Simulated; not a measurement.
# ZrSeS: levels at named points, part 3 of 3

Aim: the gap, band edges and levels at named points of ZrSeS.

DFT PBE+D3(BJ), scalar-relativistic, plane waves, PAW. Earlier steps stand in the parts before.

## 6. The run at PBE+D3(BJ)

Contents of input.yaml:

```yaml
crystal:
  lattice:
    - [-0.0173367806, 0.010009395, -5.923208896]
    - [5.5256060262, -3.1902101289, 0.0212913519]
    - [-7.3691895531, -6.3833904565, -0.010645676]
  atoms:
    - { symbol: Zr, position: [-0.0017163224, 0.3975577983, 0.7954330585] }
    - { symbol: Zr, position: [-0.0035863698, 0.7973733005, 0.5974995205] }
    - { symbol: Zr, position: [-0.0029089544, 0.2029022076, 0.4] }
    - { symbol: Zr, position: [-0.0035863698, 0.59987378, 0.2025004795] }
    - { symbol: Zr, position: [-0.0017163224, 0.0021247398, 0.0045669415] }
    - { symbol: S, position: [0.7557152361, 0.1289552226, 0.5972846553] }
    - { symbol: S, position: [0.7524123609, 0.5323537892, 0.4] }
    - { symbol: S, position: [0.7557152361, 0.9316705673, 0.2027153447] }
    - { symbol: Se, position: [0.726038564, 0.3327597796, -0.000486868] }
    - { symbol: Se, position: [0.726038564, 0.7332466476, 0.800486868] }
    - { symbol: S, position: [0.2419899175, 0.4688912369, 0.5989481509] }
    - { symbol: Se, position: [0.2748644056, 0.8703775096, 0.4] }
    - { symbol: S, position: [0.2419899175, 0.2699430861, 0.2010518491] }
    - { symbol: Se, position: [0.2693750684, 0.6657325462, -0.0005052426] }
    - { symbol: Se, position: [0.2693750684, 0.0662377888, 0.8005052426] }
basis:
  ecutwfc: 420
kpoints:
  mp_grid: { grid: [6, 6, 6] }
  band_path: { path: [[0.0, 0.0, 0.0], [0.5, 0.0, 0.5]], npoints: 1 }
hamiltonian:
  xc: pbe
  dispersion: d3bj
scf:
  occupations: { method: gaussian, width: 0.02 }
  n_extra_bands: 10
output:
  forces: true
  stress: true
  eigenvalues: true
```

Started as:

```console
$ dft run input.yaml --threads 4 --pin off --max-ram 10240MiB --backend cpu --events-out ev --progress --plain --runs-dir out
```

The log of the run:

```text
Warning: RAYON_NUM_THREADS=4 ignored (pool sized by the plan → 4); use --threads N
scf.n_extra_bands = 10 over 85 filled bands (N_el = 170.0): the run solves 95 bands
Engine: dft, x86_64-unknown-linux-gnu
Pseudopotentials: kind: paw
Pseudopotential: Zr, paw, valence charge 12, recommended cutoff 420 eV (normal), Zr.paw
Pseudopotential: S, paw, valence charge 6, recommended cutoff 420 eV (normal), S.paw
Pseudopotential: Se, paw, valence charge 16, recommended cutoff 420 eV (normal), Se.paw
Functional definition: PBE
  parameter kappa = 0.804
  parameter beta = 0.06672455060314922
  exchange = pbe_x(kappa = kappa, mu = beta*pi^2/3)
  correlation = pbe_c(beta = beta)
Crystal: 15 atoms, lattice volume = 348.170 Å³
Basis set: ecut = 420 eV, 6831 PW (Γ), exchange–correlation on 80×90×144 points (8 copies of the dense FFT grid, shifted against one another)
Bands: 95, of which v1, the nominal top of the filled ones, is band 85 counted from 1 (84 counted from 0)
Symmetry: 2 space group operations
Space group: Cm (ITA 8), of the structure as read, at distance tolerance 7.0e-5 Å
k-points: 68 of 216 (time reversal used)
Non-local potential: Zr, projectors of the file, l = 0: 3, l = 1: 2, l = 2: 2, l = 3: 2
Non-local potential: S, projectors of the file, l = 0: 2, l = 1: 2, l = 2: 2
Non-local potential: Se, projectors of the file, l = 0: 2, l = 1: 2, l = 2: 3, l = 3: 1
PAW form: soft (Blöchl's): semilocal exchange-correlation on the pseudo side does not see the compensation charge
PAW one-centre angular grid: Zr, 590 points (default); XC on 64 Gauss nodes
PAW one-centre angular grid: S, 110 points (default); XC on 64 Gauss nodes
PAW one-centre angular grid: Se, 590 points (default); XC on 64 Gauss nodes
Initial density: superposition of atomic densities (neutral atoms: chi_scale 0, normalization atom), corrected by the library's trained network
Initial wavefunctions: pseudopotential atomic-orbital guess
Functional: x = pbe(κ = 0.804, μ = 0.2195149727645171), c = pbe(β = 0.06672455060314922)
SCF iter   1: F=—  HF=-52802.178901 eV  |F-HF|=—  |Δ(HF+E_count)|=         —  Δρ=1.48e-3  dr2=1.25e-2  ethr=1.77e-3  ⟨swp⟩=6.0  Hψ=23816  notcnv=0  defer=2
preconditioner: auto → Resta (q_TF=auto, 2.421 Å⁻¹)  ε∞=8.0  [insulator: Δε(μ)=0.323 eV  Ē_g=6.745 eV  σ=0.020 eV  W_gap=1.00  n_scr=92 (ndim 8)  ℏωp=17.8 eV  f_vac=0.024  D(μ)=0.00/eV (n_scr^D=0)  ε∞_Penn≈8.0]
SCF iter   2: F=—  HF=-52802.174982 eV  |F-HF|=—  |Δ(HF+E_count)|=   3.92e-3  Δρ=7.67e-4  dr2=2.52e-3  ethr=7.37e-6  ⟨swp⟩=2.0  Hψ=13752  notcnv=0  defer=101
SCF iter   3: F=—  HF=-52802.175502 eV  |F-HF|=—  |Δ(HF+E_count)|=   5.20e-4  Δρ=2.27e-4  dr2=2.82e-4  ethr=1.48e-6  ⟨swp⟩=2.6  Hψ=10365  notcnv=0  defer=101
SCF iter   4: F=—  HF=-52802.175533 eV  |F-HF|=—  |Δ(HF+E_count)|=   3.12e-5  Δρ=9.05e-5  dr2=3.43e-5  ethr=1.66e-7  ⟨swp⟩=2.0  Hψ=10774  notcnv=0  defer=101
SCF iter   5: F=—  HF=-52802.175648 eV  |F-HF|=—  |Δ(HF+E_count)|=   1.15e-4  Δρ=2.28e-5  dr2=2.84e-6  ethr=2.02e-8  ⟨swp⟩=2.0  Hψ=8931  notcnv=0  defer=101
SCF iter   6: F=—  HF=-52802.175650 eV  |F-HF|=—  |Δ(HF+E_count)|=   1.42e-6  Δρ=7.62e-6  dr2=3.61e-7  ethr=1.67e-9  ⟨swp⟩=2.0  Hψ=8652  notcnv=0  defer=101
SCF iter   7: F=-52802.175650 eV  HF=-52802.175650 eV  |F-HF|=2.98e-8  |Δ(HF+E_count)|=   2.62e-7  Δρ=3.21e-6  dr2=8.42e-8  ethr=5.88e-11  ⟨swp⟩=8.4  Hψ=26464  notcnv=0
SCF 1 converged in 7 iterations: F = -52802.175650 eV  dr2 = 8.42e-8
NSCF: frozen V_eff on 2 k-points
SCF converged after 7 iterations
Free energy (F): -52802.175650 eV
Harris-Foulkes:  -52802.175650 eV  (|F-HF|=2.98e-8)
Internal energy: -52802.175650 eV  (E = F + TS)
E sigma→0 (E₀):  -52802.175650 eV
Fermi energy:    8.914757 eV
--- Per-component energies (eV) ---
  E_band       = -2575.871935
  E_kinetic    = 2797.396149
  E_local      = -18848.870380  (includes V_loc(G=0)·N_el)
  E_nonlocal   = -2448.300730
  E_hartree    = 8569.910689
  E_xc         = -1822.351526
  E_vxc        = -1892.113896  (∫ρ·V_xc dr)
  E_paw        = -27322.823202  (= ΣΔE_a)
  E_vpaw       = 676.215461  (= ΣTr[D̂ρ^β])
  E_aug_tail   = -0.002851  (compensation charges beyond the density's cutoff)
  E_ewald      = -13721.404195
  E_disp       = -5.729603  (pairwise vdW)
  E_smearing   = -0.000000  (= −TS)
  E_closure    = -0.000000  (closes the sum)
  Σ components = -52802.175650   (vs F -52802.175650, Δ=0.00e0)
--- Forces (eV/Å), atoms counted from 1 ---
  atom   1  Zr     0.00022936    -0.00155107    -0.00258067
  atom   2  Zr    -0.00150335    -0.00068283     0.00294819
  atom   3  Zr    -0.00385980     0.00222845    -0.00013917
  atom   4  Zr    -0.00016032     0.00164335     0.00294819
  atom   5  Zr     0.00145795     0.00057691    -0.00258067
  atom   6  S      0.00060630    -0.00093007    -0.00015454
  atom   7  S      0.00048117    -0.00027780    -0.00016690
  atom   8  S      0.00110861    -0.00006003    -0.00015454
  atom   9  Se    -0.00113176     0.00087491     0.00139387
  atom  10  Se    -0.00132358     0.00054268     0.00139387
  atom  11  S      0.00082004    -0.00110288     0.00039485
  atom  12  Se     0.00082394    -0.00047570    -0.00139660
  atom  13  S      0.00136514    -0.00015874     0.00039485
  atom  14  Se     0.00041808    -0.00051092    -0.00113014
  atom  15  Se     0.00065150    -0.00010661    -0.00113014
  max |Σ_I F_I| component: 4.04e-5 eV/Å
--- Stress (GPa, compression-positive) ---
        0.002913      -0.001282      -0.000837
       -0.001282       0.001433       0.000484
       -0.000837       0.000483      -0.000215
  P = ⅓ Tr σ = 0.0014 GPa (0.014 kbar)
--- Band table (eV; the first three rows and the last of 68) ---
  k-point 0: bands = ["-40.6570", "-40.5983", "-40.5930", "-40.5763", "-40.5711", "-38.1213", "-38.1211", "-38.1194", "-38.1191", "-38.1179", "-38.1176", "-38.1077", "-38.1075", "-38.1072", "-38.1070", "-38.1010", "-38.1008", "-38.0985", "-38.0978", "-38.0960", "-38.0957", "-38.0896", "-38.0892", "-38.0883", "-38.0882", "-38.0725", "-38.0702", "-38.0680", "-38.0612", "-38.0608", "-18.7903", "-18.7509", "-18.7320", "-18.7079", "-18.6999", "-18.6440", "-18.6433", "-18.6365", "-18.6283", "-18.6188", "-18.6083", "-18.5955", "-18.5889", "-18.5356", "-18.5315", "-4.5643", "-3.6698", "-3.5898", "-3.3304", "-3.2961", "-3.2189", "-3.1899", "-3.1788", "-3.1611", "-3.0642", "3.7670", "4.2638", "4.3408", "4.9730", "5.0140", "5.0503", "5.0748", "5.1798", "5.2054", "5.3505", "5.3945", "5.7326", "5.7465", "5.8781", "5.9092", "5.9142", "6.0491", "6.1459", "6.2636", "6.2667", "6.3544", "6.3742", "6.5907", "6.9118", "6.9524", "7.4311", "7.6289", "8.5617", "8.5974", "8.7638", "9.8942", "9.8983", "10.1088", "10.1499", "10.3253", "10.3834", "10.4407", "10.9500", "10.9810", "11.4800"]
  k-point 1: bands = ["-40.6570", "-40.5981", "-40.5934", "-40.5762", "-40.5711", "-38.1213", "-38.1211", "-38.1194", "-38.1191", "-38.1178", "-38.1176", "-38.1077", "-38.1075", "-38.1072", "-38.1070", "-38.1010", "-38.1008", "-38.0985", "-38.0978", "-38.0960", "-38.0957", "-38.0896", "-38.0892", "-38.0883", "-38.0882", "-38.0725", "-38.0702", "-38.0680", "-38.0612", "-38.0608", "-18.7939", "-18.7560", "-18.7239", "-18.7066", "-18.6958", "-18.6569", "-18.6443", "-18.6345", "-18.6269", "-18.6149", "-18.6061", "-18.5945", "-18.5813", "-18.5435", "-18.5326", "-4.5305", "-3.8531", "-3.4346", "-3.3801", "-3.2510", "-3.2232", "-3.1884", "-3.1753", "-3.1524", "-3.0695", "3.8138", "4.0994", "4.5609", "4.7113", "4.8219", "4.9642", "5.1914", "5.2062", "5.3201", "5.4190", "5.4558", "5.5592", "5.7887", "5.8272", "5.8332", "6.0125", "6.1231", "6.2288", "6.3043", "6.3132", "6.3735", "6.4619", "6.7781", "6.7990", "6.9931", "7.2752", "7.8318", "8.2799", "8.4679", "8.7547", "9.9191", "9.9801", "10.0083", "10.0580", "10.3243", "10.4672", "10.5968", "10.7778", "11.1441", "11.4631"]
  k-point 2: bands = ["-40.6570", "-40.5975", "-40.5942", "-40.5760", "-40.5711", "-38.1213", "-38.1211", "-38.1194", "-38.1191", "-38.1179", "-38.1176", "-38.1077", "-38.1075", "-38.1072", "-38.1070", "-38.1010", "-38.1008", "-38.0985", "-38.0978", "-38.0960", "-38.0957", "-38.0896", "-38.0892", "-38.0883", "-38.0882", "-38.0725", "-38.0702", "-38.0680", "-38.0612", "-38.0608", "-18.7996", "-18.7608", "-18.7107", "-18.7044", "-18.7022", "-18.6565", "-18.6441", "-18.6358", "-18.6320", "-18.6048", "-18.5954", "-18.5942", "-18.5707", "-18.5651", "-18.5353", "-4.4330", "-4.0706", "-3.4287", "-3.2967", "-3.2285", "-3.2240", "-3.1867", "-3.1585", "-3.1371", "-3.0840", "3.9270", "4.0004", "4.4714", "4.5927", "4.8075", "4.8962", "4.9919", "5.1112", "5.3409", "5.4268", "5.5900", "5.6894", "5.7447", "5.8800", "6.0174", "6.0563", "6.1244", "6.2053", "6.3003", "6.3566", "6.4735", "6.5601", "6.9170", "7.0115", "7.0786", "7.2408", "7.6938", "8.0577", "8.2039", "8.7031", "9.4979", "10.0562", "10.0996", "10.1625", "10.5030", "10.5600", "10.6299", "10.6876", "11.2435", "11.3014"]
  k-point 67: bands = ["-40.6562", "-40.5977", "-40.5928", "-40.5746", "-40.5744", "-38.1212", "-38.1212", "-38.1193", "-38.1193", "-38.1177", "-38.1177", "-38.1076", "-38.1076", "-38.1071", "-38.1071", "-38.1009", "-38.1009", "-38.0981", "-38.0981", "-38.0958", "-38.0958", "-38.0894", "-38.0894", "-38.0882", "-38.0882", "-38.0725", "-38.0702", "-38.0680", "-38.0612", "-38.0608", "-18.7987", "-18.7721", "-18.7076", "-18.6977", "-18.6765", "-18.6654", "-18.6417", "-18.6271", "-18.6137", "-18.6094", "-18.6059", "-18.5956", "-18.5742", "-18.5681", "-18.5602", "-3.7049", "-3.6201", "-3.5986", "-3.5560", "-3.5303", "-3.5139", "-3.4454", "-3.3825", "-3.0983", "-3.0005", "3.8960", "4.1050", "4.5497", "4.6155", "4.6440", "4.7941", "4.8703", "4.9054", "5.0610", "5.2433", "5.7631", "5.8625", "5.9257", "6.0116", "6.0942", "6.1971", "6.2815", "6.4257", "6.5197", "6.6592", "6.7653", "6.8482", "7.3106", "7.3728", "7.4940", "7.5745", "7.6520", "7.7259", "7.7485", "7.8156", "9.1514", "9.3674", "9.6522", "10.0047", "10.3179", "10.4182", "10.7608", "11.0316", "11.3954", "11.5364"]
```

Run time: 1.7 min. Hardware: 4 threads of Intel Xeon at 2.50GHz (Skylake/Cascade Lake), shared host; peak memory 2 GiB.

Levels at named points, in eV from the top of the last band filled by count:

```csv
point,band 83,band 84,band 85,band 86,band 87,band 88
Γ,-0.20,-0.17,0.00,1.13,1.13,1.34
bottom*,-1.09,-1.00,-0.96,0.30,1.41,1.48
```

* Points where the relaxation's level has its edges, typed into the path; another level's edges can lie beside them.

## 7. All levels side by side

```csv
level,k mesh,gap (eV),least direct gap (eV),top at,bottom at,CPU time (s)
PBE+D3(BJ),6×6×6,0.30,0.64,Γ,"(0.50, 0.00, 0.50)",390
```

Gaps are by band count over the mesh and the named points; a gap of 0 means that the bands overlap or touch.

## 8. Outcome

What follows sums up all 3 parts. Changes of volume or cell count from the first structure of part 1.

| quantity | value |
| --- | --- |
| relaxed cell (conventional) | a = 6.380 Å, b = 18.426 Å, c = 5.923 Å, α = 90.00°, β = 90.38°, γ = 90.00° |
| space group (0.01 Å) | Cm (No. 8) |
| volume | 23.21 Å³/atom |
| gap, PBE+D3(BJ) | 0.30 eV, indirect |

What this shows: Relaxation lowered the volume by 6.3 %. At PBE+D3(BJ) the gap is 0.30 eV, from Γ to (0.50, 0.00, 0.50).

The gaps are Kohn-Sham values of a semilocal functional, not quasiparticle or optical gaps. Such gaps usually fall short of the measured ones.
